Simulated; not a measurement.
**Te: a trial structure relaxed**

Aim: relax Te from this start, samarium (9R) type (R-3m, No. 166), and see where it ends.

Method: DFT r2SCAN, scalar-relativistic, plane waves, PAW.

## 1. The starting structure

Symmetry: R-3m, No. 166, trigonal system. The conventional cell has a = 3.816 Å, b = 3.816 Å, c = 27.662 Å, α = 90.00°, β = 90.00°, γ = 120.00°. Te (site symmetry -3m) is surrounded by 12 Te at 3.78 to 3.82 Å. Te (site symmetry 3m) has 12 Te at 3.78 to 3.82 Å as nearest neighbours.

Structure file:

```xyz
3
Lattice="1.9079 1.1015 9.2208 -1.9079 1.1015 9.2208 0.0000 -2.2031 9.2208" Properties=species:S:1:pos:R:3 pbc="T T T"
Te    0.0000    0.0000    0.0000
Te    0.0000    0.0000    6.1471
Te    0.0000    0.0000   21.5152
```

## 2. Probe: one point at the start

Input file input.yaml:

```yaml
crystal:
  lattice:
    - [1.9079043632, 1.1015290976, 9.2207820709]
    - [-1.9079043632, 1.1015290976, 9.2207820709]
    - [0.0, -2.2030581954, 9.2207820709]
  atoms:
    - { symbol: Te, position: [0.0, 0.0, 0.0] }
    - { symbol: Te, position: [0.22222, 0.22222, 0.22222] }
    - { symbol: Te, position: [0.77778, 0.77778, 0.77778] }
basis:
  ecutwfc: 500
kpoints:
  mp_grid: { grid: [6, 6, 6] }
hamiltonian:
  xc: r2scan
scf:
  occupations: { method: gaussian, width: 0.1 }
  lower_state_search: "off"
output:
  forces: true
  stress: true
  eigenvalues: true
```

Output, shortened:

```text
Warning: RAYON_NUM_THREADS=1 ignored (pool sized by the plan → 1); use --threads N
[...]
Pseudopotentials: kind: paw
Pseudopotential: Te, paw, valence charge 16, recommended cutoff 500 eV (meta_gga), Te.paw
Functional definition: r2SCAN
[...]
Crystal: 3 atoms, lattice volume = 116.271 Å³
Basis set: ecut = 500 eV, 2901 PW (Γ), FFT grids on a1−a3, a2−a3, a3, exchange–correlation on 120×120×288 points (64 copies of the dense FFT grid, shifted against one another)
Bands: 29, of which v1, the nominal top of the filled ones, is band 24 counted from 1 (23 counted from 0)
Symmetry: 12 space group operations
Space group: R-3m (ITA 166), of the structure as read, at distance tolerance 4.9e-5 Å
k-points: 32 of 216
[...]
SCF iter   8: F=-20981.789799 eV  HF=-20981.789799 eV  |F-HF|=4.07e-8  |Δ(HF+E_count)|=   4.19e-8  Δρ=2.39e-6  dr2=5.34e-8  dr2_τ=7.18e-11  ethr=2.08e-10  ⟨swp⟩=8.3  Hψ=3857  notcnv=0
[...]
SCF converged after 8 iterations
Free energy (F): -20981.789799 eV
[...]
E sigma→0 (E₀):  -20981.779099 eV
Entropy (-TS):   -0.021400 eV (-7.133 meV/atom)
Fermi energy:    6.377236 eV
[...]
--- Forces (eV/Å), atoms counted from 1 ---
  atom   1  Te     0.00000000     0.00000000    -0.00000000
  atom   2  Te    -0.00000000     0.00000000    -0.03638760
  atom   3  Te     0.00000000    -0.00000000     0.03638760
[...]
--- Stress (GPa, compression-positive) ---
       -6.719368      -0.000000      -0.000000
       -0.000000      -6.719368       0.000000
       -0.000000       0.000000     -10.132144
  P = ⅓ Tr σ = -7.8570 GPa (-78.570 kbar)
--- Band table (eV; the first three rows and the last of 32) ---
[...]
```

Wall time 23 s (1 thread of an x86-64 CPU, shared host); peak memory 0.73 GiB.

Read-out: pressure -7.9 GPa, largest force 0.04 eV/Å, gap on this mesh none (metal). Stress or forces are large, so a loose relaxation on a coarse mesh comes first.

## 3. A loose first relaxation

input.yaml: that of step 2 with these lines changed.

```diff
@@ -22 +22,6 @@
   eigenvalues: true
+relax:
+  adjacent_minimum: "off"
+  f_tol: 0.04
+  max_steps: 70
+  cell: { stress_tol: 0.4 }
```

Output:

```text
Warning: RAYON_NUM_THREADS=1 ignored (pool sized by the plan → 1); use --threads N
basis.fft_grid_basis auto: the FFT boxes are laid along the combinations [[1, 0, -1], [0, 1, -1], [0, 0, 1]] of the cell's own vectors, 3.816, 3.816 and 9.480 Å long. The dense box has 30×30×72 points. Along the cell's own vectors, as sized, it would have 72×72×72, 5.76 times as many. Of the 12 symmetry operations that the crystal satisfies within crystal.symmetry.tolerance (time reversal apart; of a slab, those that keep its plane) the dense box along the cell's own vectors carries 12, and the one as laid loses 8 of those. basis.fft_grid_basis: typed keeps the cell's own vectors: state it where this run's energies or levels are differenced outside the engine with another run's, or held beside a run that keeps those vectors.
Engine: dft, x86_64-unknown-linux-gnu
[... 3 set-up lines as earlier in the session ...]
  parameter k0 = 0.174
  parameter k1 = 0.065
  parameter a1 = 4.9479
  exchange = r2scan_x(k0 = k0, k1 = k1, a1 = a1)
  correlation = r2scan_c
Crystal: 3 atoms, lattice volume = 116.271 Å³
Basis set: ecut = 500 eV, 2901 PW (Γ), FFT grids on a1−a3, a2−a3, a3, exchange–correlation on 120×120×288 points (64 copies of the dense FFT grid, shifted against one another)
Bands: 29, of which v1, the nominal top of the filled ones, is band 24 counted from 1 (23 counted from 0)
[... 2 set-up lines as earlier in the session ...]
k-points: 32 of 216
Non-local potential: Te, projectors of the file, l = 0: 2, l = 1: 2, l = 2: 2, l = 3: 2
PAW form: soft (Blöchl's): semilocal exchange-correlation on the pseudo side does not see the compensation charge
PAW frozen core: Te, regenerated for the run's functional (the file was generated under x = pbe(κ = 0.804, μ = 0.2195149727645171), c = pbe(β = 0.06672455060314922))
PAW one-centre angular grid: Te, 590 points (default); XC on 160 Gauss nodes
Initial density: superposition of atomic densities (neutral atoms: chi_scale 0, normalization atom), corrected by the library's trained network
Initial wavefunctions: pseudopotential atomic-orbital guess
Functional: x = r2scan, c = r2scan; τ floored in thin density (d = 2e-4 eV/Å³)
SCF iter   1: F=-20981.789536 eV  HF=-20981.777211 eV  |F-HF|=1.23e-2  |Δ(HF+E_count)|=         —  Δρ=2.78e-3  dr2=7.54e-3  dr2_τ=7.69e-4  ethr=1.77e-3  ⟨swp⟩=6.7  Hψ=4133  notcnv=0
preconditioner: auto → Kerker (q_TF=auto, 2.354 Å⁻¹)  [metal: Δε(μ)=0.035 eV  Ē_g=7.887 eV  σ=0.100 eV  W_gap=0.19  n_scr=30 (ndim 8)  ℏωp=14.6 eV  f_vac=0.002  D(μ)=4.32/eV (n_scr^D=36)]
SCF iter   2: F=-20981.789066 eV  HF=-20981.788628 eV  |F-HF|=4.38e-4  |Δ(HF+E_count)|=   1.14e-2  Δρ=1.76e-3  dr2=3.10e-3  dr2_τ=5.56e-5  ethr=1.57e-5  ⟨swp⟩=2.0  Hψ=1721  notcnv=0  defer=20
SCF iter   3: F=-20981.789710 eV  HF=-20981.789826 eV  |F-HF|=1.16e-4  |Δ(HF+E_count)|=   1.20e-3  Δρ=2.30e-4  dr2=1.13e-4  dr2_τ=1.82e-6  ethr=6.45e-6  ⟨swp⟩=2.0  Hψ=1790  notcnv=0  defer=20
SCF iter   4: F=-20981.789791 eV  HF=-20981.789783 eV  |F-HF|=7.91e-6  |Δ(HF+E_count)|=   4.33e-5  Δρ=1.36e-4  dr2=3.17e-5  dr2_τ=3.43e-7  ethr=2.36e-7  ⟨swp⟩=2.0  Hψ=1790  notcnv=0  defer=20
SCF iter   5: F=-20981.789791 eV  HF=-20981.789796 eV  |F-HF|=4.28e-6  |Δ(HF+E_count)|=   1.27e-5  Δρ=5.46e-5  dr2=1.22e-5  dr2_τ=4.39e-8  ethr=6.61e-8  ⟨swp⟩=2.0  Hψ=1663  notcnv=0  defer=20
SCF iter   6: F=-20981.789797 eV  HF=-20981.789799 eV  |F-HF|=1.25e-6  |Δ(HF+E_count)|=   3.05e-6  Δρ=3.42e-5  dr2=3.30e-6  dr2_τ=2.63e-8  ethr=2.55e-8  ⟨swp⟩=2.3  Hψ=1477  notcnv=0  defer=20
SCF iter   7: F=-20981.789799 eV  HF=-20981.789799 eV  |F-HF|=2.08e-7  |Δ(HF+E_count)|=   6.11e-7  Δρ=7.83e-6  dr2=3.30e-7  dr2_τ=8.41e-10  ethr=6.88e-9  ⟨swp⟩=2.0  Hψ=1180  notcnv=0  defer=20
SCF iter   8: F=-20981.789799 eV  HF=-20981.789799 eV  |F-HF|=4.07e-8  |Δ(HF+E_count)|=   4.19e-8  Δρ=2.39e-6  dr2=5.34e-8  dr2_τ=7.17e-11  ethr=2.08e-10  ⟨swp⟩=8.3  Hψ=3857  notcnv=0
SCF 1 converged in 8 iterations: F = -20981.789799 eV  dr2 = 5.34e-8
relax step   1: F+E_penalty+E_count = -20981.78979920 eV  Δ(F+E_penalty+E_count) = +0.000e0 eV  max|allowed force component| = 3.639e-2 eV/Å  Δτ_max = 0.0000 Å  P = -7.857 GPa  Ω = 116.271 Å³  (8 SCF iters, dr2 threshold 1.00e-7 eV, accepted)
Crystal: 3 atoms, lattice volume = 103.988 Å³
Basis set: ecut = 500 eV, 2629 PW (Γ), FFT grids on a1−a3, a2−a3, a3, exchange–correlation on 120×120×288 points (64 copies of the dense FFT grid, shifted against one another)
Initial density: handed on by an earlier stage of this run
Initial wavefunctions: those handed on with the density
iter 1 solved again at ethr=3.41e-6 eV; its pass at ethr=3.10e-3 eV (dr2=1.64e-3 eV) is discarded
SCF iter   1: F=-20982.382696 eV  HF=-20982.268772 eV  |F-HF|=1.14e-1  |Δ(HF+E_count)|=         —  Δρ=1.33e-3  dr2=1.37e-3  dr2_τ=5.92e-2  ethr=3.41e-6  ⟨swp⟩=2.0  Hψ=5822  notcnv=0
preconditioner: auto → Kerker (q_TF=auto, 2.398 Å⁻¹)  [metal: Δε(μ)=0.001 eV  Ē_g=8.335 eV  σ=0.100 eV  W_gap=0.01  n_scr=30 (ndim 8)  ℏωp=15.4 eV  f_vac=0.000  D(μ)=3.46/eV (n_scr^D=30)]
SCF iter   2: F=-20982.394574 eV  HF=-20982.394072 eV  |F-HF|=5.02e-4  |Δ(HF+E_count)|=   1.25e-1  Δρ=5.41e-4  dr2=2.74e-4  dr2_τ=2.07e-5  ethr=2.86e-6  ⟨swp⟩=3.1  Hψ=2264  notcnv=0
SCF iter   3: F=-20982.394629 eV  HF=-20982.394530 eV  |F-HF|=9.90e-5  |Δ(HF+E_count)|=   4.58e-4  Δρ=3.39e-4  dr2=1.18e-4  dr2_τ=1.08e-6  ethr=5.70e-7  ⟨swp⟩=2.0  Hψ=1203  notcnv=0
SCF iter   4: F=-20982.394643 eV  HF=-20982.394625 eV  |F-HF|=1.73e-5  |Δ(HF+E_count)|=   9.55e-5  Δρ=1.52e-4  dr2=2.78e-5  dr2_τ=2.80e-7  ethr=2.46e-7  ⟨swp⟩=2.0  Hψ=1199  notcnv=0
SCF iter   5: F=-20982.394651 eV  HF=-20982.394649 eV  |F-HF|=1.80e-6  |Δ(HF+E_count)|=   2.37e-5  Δρ=4.55e-5  dr2=2.67e-6  dr2_τ=3.94e-8  ethr=5.78e-8  ⟨swp⟩=2.0  Hψ=1200  notcnv=0
SCF iter   6: F=-20982.394651 eV  HF=-20982.394651 eV  |F-HF|=1.59e-7  |Δ(HF+E_count)|=   2.21e-6  Δρ=1.79e-5  dr2=4.12e-7  dr2_τ=5.99e-9  ethr=5.55e-9  ⟨swp⟩=2.0  Hψ=1204  notcnv=0
SCF iter   7: F=-20982.394651 eV  HF=-20982.394651 eV  |F-HF|=5.93e-8  |Δ(HF+E_count)|=   2.12e-7  Δρ=4.66e-6  dr2=1.08e-7  dr2_τ=6.29e-10  ethr=6.25e-10  ⟨swp⟩=6.6  Hψ=3776  notcnv=0
SCF 2 converged in 7 iterations: F = -20982.394651 eV  dr2 = 1.08e-7
relax step   2: F+E_penalty+E_count = -20982.39465140 eV  Δ(F+E_penalty+E_count) = -6.049e-1 eV  max|allowed force component| = 7.167e-2 eV/Å  Δτ_max = 0.0050 Å  P = -6.674 GPa  Ω = 103.988 Å³  energy of the carried Pulay correction = +1.179e-3 eV  (7 SCF iters, dr2 threshold 3.00e-7 eV, accepted)
Crystal: 3 atoms, lattice volume = 94.652 Å³
Basis set: ecut = 500 eV, 2461 PW (Γ), FFT grids on a1−a3, a2−a3, a3, exchange–correlation on 120×120×288 points (64 copies of the dense FFT grid, shifted against one another)
iter 1 solved again at ethr=1.02e-5 eV; its pass at ethr=3.10e-3 eV (dr2=4.88e-3 eV) is discarded
SCF iter   1: F=-20982.782800 eV  HF=-20982.689853 eV  |F-HF|=9.29e-2  |Δ(HF+E_count)|=         —  Δρ=1.45e-3  dr2=4.55e-3  dr2_τ=5.02e-2  ethr=1.02e-5  ⟨swp⟩=2.0  Hψ=5508  notcnv=0
preconditioner: auto → Kerker (q_TF=auto, 2.436 Å⁻¹)  [metal: Δε(μ)=0.056 eV  Ē_g=8.679 eV  σ=0.100 eV  W_gap=0.31  n_scr=30 (ndim 8)  ℏωp=16.2 eV  f_vac=0.000  D(μ)=4.05/eV (n_scr^D=36)]
SCF iter   2: F=-20982.794080 eV  HF=-20982.793854 eV  |F-HF|=2.26e-4  |Δ(HF+E_count)|=   1.04e-1  Δρ=8.31e-4  dr2=1.03e-3  dr2_τ=1.90e-5  ethr=9.49e-6  ⟨swp⟩=2.8  Hψ=2063  notcnv=0
SCF iter   3: F=-20982.794588 eV  HF=-20982.794489 eV  |F-HF|=9.83e-5  |Δ(HF+E_count)|=   6.35e-4  Δρ=4.08e-4  dr2=1.75e-4  dr2_τ=2.59e-6  ethr=2.14e-6  ⟨swp⟩=2.0  Hψ=1332  notcnv=0
SCF iter   4: F=-20982.794626 eV  HF=-20982.794619 eV  |F-HF|=7.16e-6  |Δ(HF+E_count)|=   1.29e-4  Δρ=1.10e-4  dr2=1.58e-5  dr2_τ=2.65e-7  ethr=3.64e-7  ⟨swp⟩=2.0  Hψ=1205  notcnv=0
SCF iter   5: F=-20982.794629 eV  HF=-20982.794628 eV  |F-HF|=5.56e-7  |Δ(HF+E_count)|=   9.62e-6  Δρ=3.42e-5  dr2=1.75e-6  dr2_τ=2.14e-8  ethr=3.30e-8  ⟨swp⟩=2.0  Hψ=1205  notcnv=0
SCF iter   6: F=-20982.794629 eV  HF=-20982.794629 eV  |F-HF|=3.82e-8  |Δ(HF+E_count)|=   7.80e-7  Δρ=1.28e-5  dr2=2.82e-7  dr2_τ=2.25e-9  ethr=6.25e-10  ⟨swp⟩=7.2  Hψ=4060  notcnv=0
SCF 3 converged in 6 iterations: F = -20982.794629 eV  dr2 = 2.82e-7
relax step   3: F+E_penalty+E_count = -20982.79462919 eV  Δ(F+E_penalty+E_count) = -4.000e-1 eV  max|allowed force component| = 9.143e-2 eV/Å  Δτ_max = 0.0161 Å  P = -4.294 GPa  Ω = 94.652 Å³  energy of the carried Pulay correction = +2.163e-3 eV  (6 SCF iters, dr2 threshold 3.00e-7 eV, accepted)
[... from here on, the SCF cycles and remarks between the steps are left out ...]
relax step   4: F+E_penalty+E_count = -20983.08040321 eV  Δ(F+E_penalty+E_count) = -2.858e-1 eV  max|allowed force component| = 2.297e-1 eV/Å  Δτ_max = 0.0217 Å  P = -1.408 GPa  Ω = 88.465 Å³  energy of the carried Pulay correction = +2.857e-3 eV  (6 SCF iters, dr2 threshold 3.00e-7 eV, accepted)
relax step   5: F+E_penalty+E_count = -20983.32082513 eV  Δ(F+E_penalty+E_count) = -2.404e-1 eV  max|allowed force component| = 1.481e-1 eV/Å  Δτ_max = 0.0464 Å  P = +1.327 GPa  Ω = 85.559 Å³  energy of the carried Pulay correction = +3.184e-3 eV  (7 SCF iters, dr2 threshold 3.00e-7 eV, accepted)
relax step   6: F+E_penalty+E_count = -20983.53219374 eV  Δ(F+E_penalty+E_count) = -2.114e-1 eV  max|allowed force component| = 5.035e-1 eV/Å  Δτ_max = 0.0341 Å  P = +3.389 GPa  Ω = 85.480 Å³  energy of the carried Pulay correction = +3.165e-3 eV  (7 SCF iters, dr2 threshold 3.00e-7 eV, accepted)
relax step   7: F+E_penalty+E_count = -20983.78929396 eV  Δ(F+E_penalty+E_count) = -2.571e-1 eV  max|allowed force component| = 3.086e-1 eV/Å  Δτ_max = 0.1461 Å  P = +3.480 GPa  Ω = 87.703 Å³  energy of the carried Pulay correction = +2.863e-3 eV  (8 SCF iters, dr2 threshold 3.00e-7 eV, accepted)
relax step   8: F+E_penalty+E_count = -20983.95503530 eV  Δ(F+E_penalty+E_count) = -1.657e-1 eV  max|allowed force component| = 4.031e-1 eV/Å  Δτ_max = 0.1043 Å  P = +0.735 GPa  Ω = 94.123 Å³  energy of the carried Pulay correction = +2.096e-3 eV  (7 SCF iters, dr2 threshold 3.00e-7 eV, accepted)
relax step   9: F+E_penalty+E_count = -20984.04401675 eV  Δ(F+E_penalty+E_count) = -8.898e-2 eV  max|allowed force component| = 2.498e-1 eV/Å  Δτ_max = 0.1950 Å  P = +1.381 GPa  Ω = 97.209 Å³  energy of the carried Pulay correction = +1.731e-3 eV  (7 SCF iters, dr2 threshold 3.00e-7 eV, accepted)
relax step  10: F+E_penalty+E_count = -20984.13377358 eV  Δ(F+E_penalty+E_count) = -8.976e-2 eV  max|allowed force component| = 1.724e-1 eV/Å  Δτ_max = 0.1436 Å  P = +0.805 GPa  Ω = 100.047 Å³  energy of the carried Pulay correction = +1.452e-3 eV  (8 SCF iters, dr2 threshold 3.00e-7 eV, accepted)
relax step  11: F+E_penalty+E_count = -20984.14478328 eV  Δ(F+E_penalty+E_count) = -1.101e-2 eV  max|allowed force component| = 2.938e-1 eV/Å  Δτ_max = 0.1951 Å  P = +1.017 GPa  Ω = 105.469 Å³  energy of the carried Pulay correction = +8.838e-4 eV  (8 SCF iters, dr2 threshold 3.00e-7 eV, accepted)
relax step  12: F+E_penalty+E_count = -20984.16566293 eV  Δ(F+E_penalty+E_count) = -2.088e-2 eV  max|allowed force component| = 3.143e-2 eV/Å  Δτ_max = 0.0236 Å  P = +0.086 GPa  Ω = 106.573 Å³  energy of the carried Pulay correction = +7.830e-4 eV  (6 SCF iters, dr2 threshold 3.00e-7 eV, accepted)
Basis set: ecut = 500 eV, 2719 PW (Γ), FFT grids on a1−a3, a2−a3, a3, exchange–correlation on 128×128×216 points (64 copies of the dense FFT grid, shifted against one another)
Initial wavefunctions: pseudopotential atomic-orbital guess (no wavefunctions were taken with the density)
iter 1 solved again at ethr=4.78e-7 eV; its pass at ethr=3.10e-3 eV (dr2=2.30e-4 eV) is discarded
SCF iter   1: F=-20984.167412 eV  HF=-20984.166084 eV  |F-HF|=1.33e-3  |Δ(HF+E_count)|=         —  Δρ=3.66e-4  dr2=5.15e-6  dr2_τ=2.06e-5  ethr=4.78e-7  ⟨swp⟩=3.1  Hψ=6728  notcnv=0
preconditioner: auto → Resta (q_TF=auto, 2.389 Å⁻¹)  ε∞=3.9  [insulator: Δε(μ)=0.355 eV  Ē_g=9.013 eV  σ=0.100 eV  W_gap=0.98  n_scr=28 (ndim 8)  ℏωp=15.3 eV  f_vac=0.044  D(μ)=0.01/eV (n_scr^D=0)  ε∞_Penn≈3.9]
SCF iter   2: F=-20984.167415 eV  HF=-20984.167189 eV  |F-HF|=2.26e-4  |Δ(HF+E_count)|=   1.10e-3  Δρ=1.85e-4  dr2=1.31e-6  dr2_τ=9.93e-6  ethr=1.07e-8  ⟨swp⟩=3.0  Hψ=1856  notcnv=0
SCF iter   3: F=-20984.167417 eV  HF=-20984.167415 eV  |F-HF|=1.41e-6  |Δ(HF+E_count)|=   2.26e-4  Δρ=1.58e-5  dr2=4.44e-8  dr2_τ=5.76e-8  ethr=2.74e-9  ⟨swp⟩=2.1  Hψ=1262  notcnv=0
SCF iter   4: F=-20984.167417 eV  HF=-20984.167417 eV  |F-HF|=4.73e-10  |Δ(HF+E_count)|=   1.44e-6  Δρ=2.30e-6  dr2=3.20e-9  dr2_τ=3.37e-10  ethr=9.26e-11  ⟨swp⟩=3.0  Hψ=1886  notcnv=0
SCF iter   5: F=-20984.167417 eV  HF=-20984.167417 eV  |F-HF|=4.60e-9  |Δ(HF+E_count)|=   3.01e-9  Δρ=9.22e-7  dr2=3.41e-10  dr2_τ=2.16e-10  ethr=4.00e-12  ⟨swp⟩=6.1  Hψ=3461  notcnv=0
SCF 13 converged in 5 iterations: F = -20984.167417 eV  dr2 = 3.41e-10
relax step  13: F+E_penalty+E_count = -20984.16741661 eV  Δ(F+E_penalty+E_count) = -1.754e-3 eV  max|allowed force component| = 3.137e-2 eV/Å  Δτ_max = 0.0000 Å  P = +0.091 GPa  Ω = 106.573 Å³  stress off target by 1.98e-1 GPa  SCF on the basis re-selected at this cell (its energy is not comparable with the rows above)  (5 SCF iters)
basis re-selected at this cell: Δ(F+E_penalty+E_count) = -1.754e-3 eV, ΔP = +0.005 GPa vs the last step (what re-selecting the basis moved, of the pressure what is left beyond the Pulay correction that the steps carried, after the strain that the cell walked since its last selection, with what the two solves' SCF thresholds leave and, on support functions, any second-order correction that the steps lacked; it is no measure of the basis error at this ecutwfc). The dense FFT grid was sized anew with the basis: this SCF ran on 32×32×54 points, the steps before it on 30×30×72, so part of this shift can come from that change (see relax.cell in the input reference). This SCF's stress stands 1.98e-1 GPa from its target on what of the cell is left free (relax.cell.stress_tol is 4.00e-1 GPa) and its largest allowed force component is 3.14e-2 eV/Å (relax.f_tol is 4.00e-2 eV/Å): within both
SCF converged after 5 iterations
Free energy (F): -20984.167417 eV
Harris-Foulkes:  -20984.167417 eV  (|F-HF|=4.60e-9)
Internal energy: -20984.167361 eV  (E = F + TS)
E sigma→0 (E₀):  -20984.167389 eV
Entropy (-TS):   -0.000055 eV (-0.018 meV/atom)
Fermi energy:    7.902435 eV
--- Per-component energies (eV) ---
  E_band       = -866.391879
  E_kinetic    = 538.572638
  E_local      = -4225.451667  (includes V_loc(G=0)·N_el)
  E_nonlocal   = -931.872714
  E_hartree    = 2618.712394
  E_xc         = -344.157459
  E_vxc        = -333.447509  (∫ρ·V_xc dr)
  E_paw        = -14058.147532  (= ΣΔE_a)
  E_vpaw       = -1172.230738  (= ΣTr[D̂ρ^β])
  E_aug_tail   = -0.000114  (compensation charges beyond the density's cutoff)
  E_vtau       = 20.614023  (kinetic-family band-sum trace: ∫τ·v_τ [+ j·A + Jᵃ·Aᵃ] dr)
  E_ewald      = -4582.677474
  E_core_change = 0.854566  (= ΣΔE_core)
  E_smearing   = -0.000055  (= −TS)
  E_closure    = 0.000000  (closes the sum)
  Σ components = -20984.167417   (vs F -20984.167417, Δ=0.00e0)
--- Forces (eV/Å), atoms counted from 1 ---
  atom   1  Te     0.00000000     0.00000000     0.00000000
  atom   2  Te    -0.00000000     0.00000000    -0.03136943
  atom   3  Te     0.00000000    -0.00000000     0.03136943
  max |Σ_I F_I| component: 6.94e-18 eV/Å
--- Stress (GPa, compression-positive) ---
        0.036749       0.000000       0.000000
        0.000000       0.036749      -0.000000
        0.000000      -0.000000       0.198382
  P = ⅓ Tr σ = 0.0906 GPa (0.906 kbar)
--- Band table (eV; the first three rows and the last of 32) ---
  k-point 0: bands = ["-31.1803", "-31.1743", "-31.1743", "-31.1685", "-31.1685", "-29.6856", "-29.6856", "-29.6855", "-29.6853", "-29.6843", "-29.6843", "-29.6789", "-29.6789", "-29.6789", "-29.6789", "-6.4959", "-3.5305", "-1.4139", "5.1458", "5.1458", "5.7488", "5.9704", "6.8860", "6.8860", "8.9639", "8.9639", "9.0563", "13.8174", "14.0067"]
  k-point 1: bands = ["-31.1800", "-31.1743", "-31.1742", "-31.1682", "-31.1679", "-29.6861", "-29.6856", "-29.6853", "-29.6850", "-29.6846", "-29.6843", "-29.6791", "-29.6789", "-29.6785", "-29.6784", "-6.2374", "-3.4000", "-1.5964", "3.6960", "4.6875", "4.8084", "6.5016", "6.8787", "7.6234", "8.6537", "9.2961", "9.5287", "13.2458", "14.1173"]
  k-point 2: bands = ["-31.1794", "-31.1743", "-31.1742", "-31.1676", "-31.1668", "-29.6868", "-29.6858", "-29.6857", "-29.6849", "-29.6845", "-29.6843", "-29.6793", "-29.6790", "-29.6777", "-29.6776", "-5.5229", "-3.1804", "-2.2683", "2.7463", "3.7887", "4.0692", "5.9980", "6.6062", "6.9549", "8.9402", "9.9158", "10.4125", "12.6763", "14.9273"]
  k-point 31: bands = ["-31.1803", "-31.1743", "-31.1743", "-31.1685", "-31.1685", "-29.6863", "-29.6863", "-29.6855", "-29.6852", "-29.6831", "-29.6831", "-29.6796", "-29.6796", "-29.6786", "-29.6786", "-6.4154", "-3.9631", "-0.7534", "4.4471", "5.0788", "5.0788", "7.1073", "7.1073", "7.6379", "8.0564", "8.7720", "8.7720", "13.2593", "14.2864"]
--- Relaxed structure (12 steps of the walk, 12 accepted, 1 SCFs on fresh bases) ---
  F+E_penalty+E_count = -20984.16741661 eV   max|allowed force component| = 3.137e-2 eV/Å   (the final SCF, on the basis selected at the relaxed cell)
  cell:  # Å, volume = 106.5727 Å³
    - [2.121106351797214, 1.224621323165226, 6.838024466588216]
    - [-2.121106351797214, 1.224621323165226, 6.838024466588216]
    - [6.442633650150884e-33, -2.4492426464046115, 6.838024466574935]
  atoms:
    - { symbol: Te, position: [-1.254212829814762e-19, -1.2542128298147873e-19, -1.2542128294666102e-19] }
    - { symbol: Te, position: [0.2452511890202633, 0.2452511890202633, 0.2452511890202633] }
    - { symbol: Te, position: [0.7547488109797368, 0.7547488109797368, 0.7547488109797369] }
```

It took 4.5 min on 1 thread of an x86-64 CPU, shared host; peak memory 0.76 GiB.

The steps of the relaxation:

| step | E - E(step 1) (eV/cell) | largest force component (eV/Å) | pressure (GPa) | volume (Å³) |
| --- | --- | --- | --- | --- |
| 1 | 0.0000 | 0.0364 | -7.86 | 116.27 |
| 2 | -0.6049 | 0.0717 | -6.67 | 103.99 |
| 3 | -1.0048 | 0.0914 | -4.29 | 94.65 |
| 4 | -1.2906 | 0.2297 | -1.41 | 88.47 |
| 5 | -1.5310 | 0.1481 | 1.33 | 85.56 |
| 6 | -1.7424 | 0.5035 | 3.39 | 85.48 |
| 7 | -1.9995 | 0.3086 | 3.48 | 87.70 |
| 8 | -2.1652 | 0.4031 | 0.74 | 94.12 |
| 9 | -2.2542 | 0.2498 | 1.38 | 97.21 |
| 10 | -2.3440 | 0.1724 | 0.81 | 100.05 |
| 11 | -2.3550 | 0.2938 | 1.02 | 105.47 |
| 12 | -2.3759 | 0.0314 | 0.09 | 106.57 |
| 13 | -2.3776 | 0.0314 | 0.09 | 106.57 |

Step 1 is the start. Step 13 repeats the geometry before it on a plane-wave basis chosen anew for that cell, so its energy need not be comparable with the rows above.

Lengths and angles in the start's conventional setting:

|  | before | after | change |
| --- | --- | --- | --- |
| a (Å) | 3.816 | 4.242 | +11.2 % |
| b (Å) | 3.816 | 4.242 | +11.2 % |
| c (Å) | 27.662 | 20.514 | -25.8 % |
| volume (Å³/atom) | 38.76 | 35.52 | -8.3 % |
| shortest distance (Å) | 3.781 | 3.044 | -19.5 % |
| space group (0.01 Å) | R-3m | R-3m | same |

The run keeps the 12 symmetry operations of the start, so it could not have lowered the symmetry.

(Continued in part 2 of 2.)
